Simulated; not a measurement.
# Al started in the widest void in zincblende BN, 65 atoms, charge +2, part 2 of 2

PAW.

## Step 5: HSE06 single point

in.yaml

```yaml
crystal:
  lattice:
    - [7.211591, 0.000000, 0.000000]
    - [0.000000, 7.211591, 0.000000]
    - [0.000000, 0.000000, 7.211591]
  atoms:
    - { symbol: B, position: [0.998153, 0.998960, 0.999575] }
    - { symbol: B, position: [0.990103, 0.992202, 0.499654] }
    - { symbol: B, position: [0.000063, 0.500296, 0.999869] }
    - { symbol: B, position: [0.986190, 0.491049, 0.505212] }
    - { symbol: B, position: [0.499792, 0.004391, 0.999274] }
    - { symbol: B, position: [0.500573, 0.999998, 0.502924] }
    - { symbol: B, position: [0.506457, 0.504198, 0.997821] }
    - { symbol: B, position: [0.536022, 0.504828, 0.519095], spin: 0.091 }
    - { symbol: B, position: [0.247892, 0.250570, 0.000004] }
    - { symbol: B, position: [0.207977, 0.195552, 0.490740], spin: 0.091 }
    - { symbol: B, position: [0.250496, 0.757086, 0.995544] }
    - { symbol: B, position: [0.250167, 0.760335, 0.499653] }
    - { symbol: B, position: [0.749368, 0.250998, 0.002111] }
    - { symbol: B, position: [0.748897, 0.244964, 0.503790] }
    - { symbol: B, position: [0.752926, 0.752025, 0.999504] }
    - { symbol: B, position: [0.753716, 0.752635, 0.500207] }
    - { symbol: B, position: [0.246402, 0.998334, 0.243783] }
    - { symbol: B, position: [0.249899, 0.997017, 0.755440] }
    - { symbol: B, position: [0.286531, 0.552981, 0.191979], spin: 0.091 }
    - { symbol: B, position: [0.254083, 0.503143, 0.757225] }
    - { symbol: B, position: [0.747021, 0.999041, 0.250313] }
    - { symbol: B, position: [0.749492, 0.999802, 0.752286] }
    - { symbol: B, position: [0.752809, 0.502112, 0.248203] }
    - { symbol: B, position: [0.753839, 0.499983, 0.757851] }
    - { symbol: B, position: [0.987343, 0.239800, 0.245391] }
    - { symbol: B, position: [0.995673, 0.248602, 0.756217] }
    - { symbol: B, position: [0.998004, 0.750375, 0.249326] }
    - { symbol: B, position: [0.000765, 0.748906, 0.749951] }
    - { symbol: B, position: [0.500837, 0.250430, 0.249222], spin: 0.091 }
    - { symbol: B, position: [0.503898, 0.248981, 0.754932] }
    - { symbol: B, position: [0.509885, 0.762022, 0.243265] }
    - { symbol: B, position: [0.501801, 0.754546, 0.752996] }
    - { symbol: N, position: [0.122860, 0.124657, 0.123844] }
    - { symbol: N, position: [0.115806, 0.111215, 0.638340] }
    - { symbol: N, position: [0.120473, 0.635064, 0.116717] }
    - { symbol: N, position: [0.130057, 0.619321, 0.619371] }
    - { symbol: N, position: [0.623099, 0.127572, 0.127606] }
    - { symbol: N, position: [0.623790, 0.124591, 0.627212] }
    - { symbol: N, position: [0.630095, 0.628234, 0.124278] }
    - { symbol: N, position: [0.635488, 0.633236, 0.632527] }
    - { symbol: N, position: [0.379799, 0.378852, 0.121941], spin: 0.091 }
    - { symbol: N, position: [0.390337, 0.385544, 0.639217], spin: 0.091 }
    - { symbol: N, position: [0.376429, 0.881618, 0.122289] }
    - { symbol: N, position: [0.375585, 0.876881, 0.626868] }
    - { symbol: N, position: [0.874669, 0.375331, 0.125703] }
    - { symbol: N, position: [0.869374, 0.372916, 0.633124] }
    - { symbol: N, position: [0.874206, 0.876056, 0.126072] }
    - { symbol: N, position: [0.874750, 0.872482, 0.626761] }
    - { symbol: N, position: [0.368873, 0.123659, 0.376809], spin: 0.091 }
    - { symbol: N, position: [0.374551, 0.127909, 0.875851] }
    - { symbol: N, position: [0.387031, 0.649862, 0.367424], spin: 0.091 }
    - { symbol: N, position: [0.377566, 0.629987, 0.875595] }
    - { symbol: N, position: [0.866384, 0.118018, 0.375246] }
    - { symbol: N, position: [0.872913, 0.124917, 0.878564] }
    - { symbol: N, position: [0.876191, 0.623099, 0.376060] }
    - { symbol: N, position: [0.878433, 0.625636, 0.875891] }
    - { symbol: N, position: [0.088489, 0.337870, 0.393931], spin: 0.091 }
    - { symbol: N, position: [0.126344, 0.375954, 0.876032] }
    - { symbol: N, position: [0.122841, 0.875836, 0.374492] }
    - { symbol: N, position: [0.125180, 0.875215, 0.873912] }
    - { symbol: N, position: [0.627430, 0.377216, 0.378650], spin: 0.091 }
    - { symbol: N, position: [0.628193, 0.376457, 0.878195] }
    - { symbol: N, position: [0.626999, 0.878405, 0.376181] }
    - { symbol: N, position: [0.625762, 0.877886, 0.876953] }
    - { symbol: Al, position: [0.292778, 0.439078, 0.424444], spin: 0.091 }
  symmetry: { detect: false }
kpoints:
  mp_grid: { grid: [1, 1, 1], shift: [0.25, 0.25, 0.25] }
hamiltonian:
  xc: hse06
total_charge: 2
magnetization:
  spin_polarized: true
scf:
  occupations: { method: fermi_dirac, width: 0.01 }
output:
  forces: true
  eigenvalues: true
  populations: true
  charged_corrections: { epsilon: 7.1 }
  eigenstates: { kpoints: [[0.25, 0.25, 0.25]], e_range: [-6.0, 6.0], localisation: true }
```

Launch:

```sh
> dft run in.yaml --threads 8 --pin off --max-ram 118750MiB --runs-dir r --events-out ev --progress --plain --backend cuda --devices 0, --max-vram 170GiB
```

The log of this run was not kept. Its report gave:

```
                   item             value
            plane waves              7249
               k points                 1
                  bands               195
              electrons               257
         SCF iterations                22
   outer exchange loops                 2
       free energy (eV)       -17909.2306
E at zero smearing (eV)       -17909.2306
      Fermi energy (eV)            15.060
     magnetisation (μB)             1.000
   largest force (eV/Å)  0.408 on atom 57
     monopole term (eV)             1.596
```

It took 8.6 s on 1 × NVIDIA GB200 with 8 threads of Arm Neoverse-V2, shared host; peak host memory 2.2 GiB.

Top filled level 13.886 eV, lowest empty level 16.234 eV: 2.35 eV apart at the single k point (¼, ¼, ¼).

Frontier states and how far they spread:

```
level (eV)  spin  filling  atoms sharing it  main element  its share  largest atom
      0.00    up     1.00               5.4             B       0.59    B19 (0.41)
      2.35  down     0.00              12.2             B       0.60    B19 (0.21)
      2.55    up     0.00               7.9             B       0.60    B10 (0.33)
      2.70  down     0.00              15.8             B       0.59    B10 (0.19)
```

Where the spin sits (Löwdin, μB): B19 +0.64, N57 +0.04, Al65 +0.04.

## Step 6: Results

The summary covers parts 1 to 2.

```
                   level         time  top filled to lowest empty (eV)  moment (μB)
      PBEsol, relaxation    8 s (GPU)                             1.05         1.00
                   HSE06  8.3 s (GPU)                             2.48         1.00
HSE06, at the band's top  8.6 s (GPU)                             2.35         1.00
```

| quantity | value |
| --- | --- |
| relaxation | 12 recorded steps, 11.42 eV gained |
| largest shift | 0.75 Å (B29) |
| barrier forwards, backwards | 0.85, 0.70 eV |
| jump | Al by 1.67 Å |
| band iterations | 24 |
| top less start by HSE06 | 0.89 eV |
| largest local moment | +0.64 μB on B |

**Reading.** Relaxation gains 11.42 eV, with shifts up to 0.75 Å (B29). The PBEsol barrier is 0.85 eV forwards and 0.70 eV back, about 33 times kT at 300 K, without charge corrections. The cell's size and k points aren't converged for it. The program's check left the order of the top open. On the same two geometries HSE06 gives 0.89 eV. At the same k points, PBEsol gives a spacing 1.43 eV smaller than the 2.48 eV of HSE06. In a defect cell this spacing can involve defect levels, so it need not be the gap.
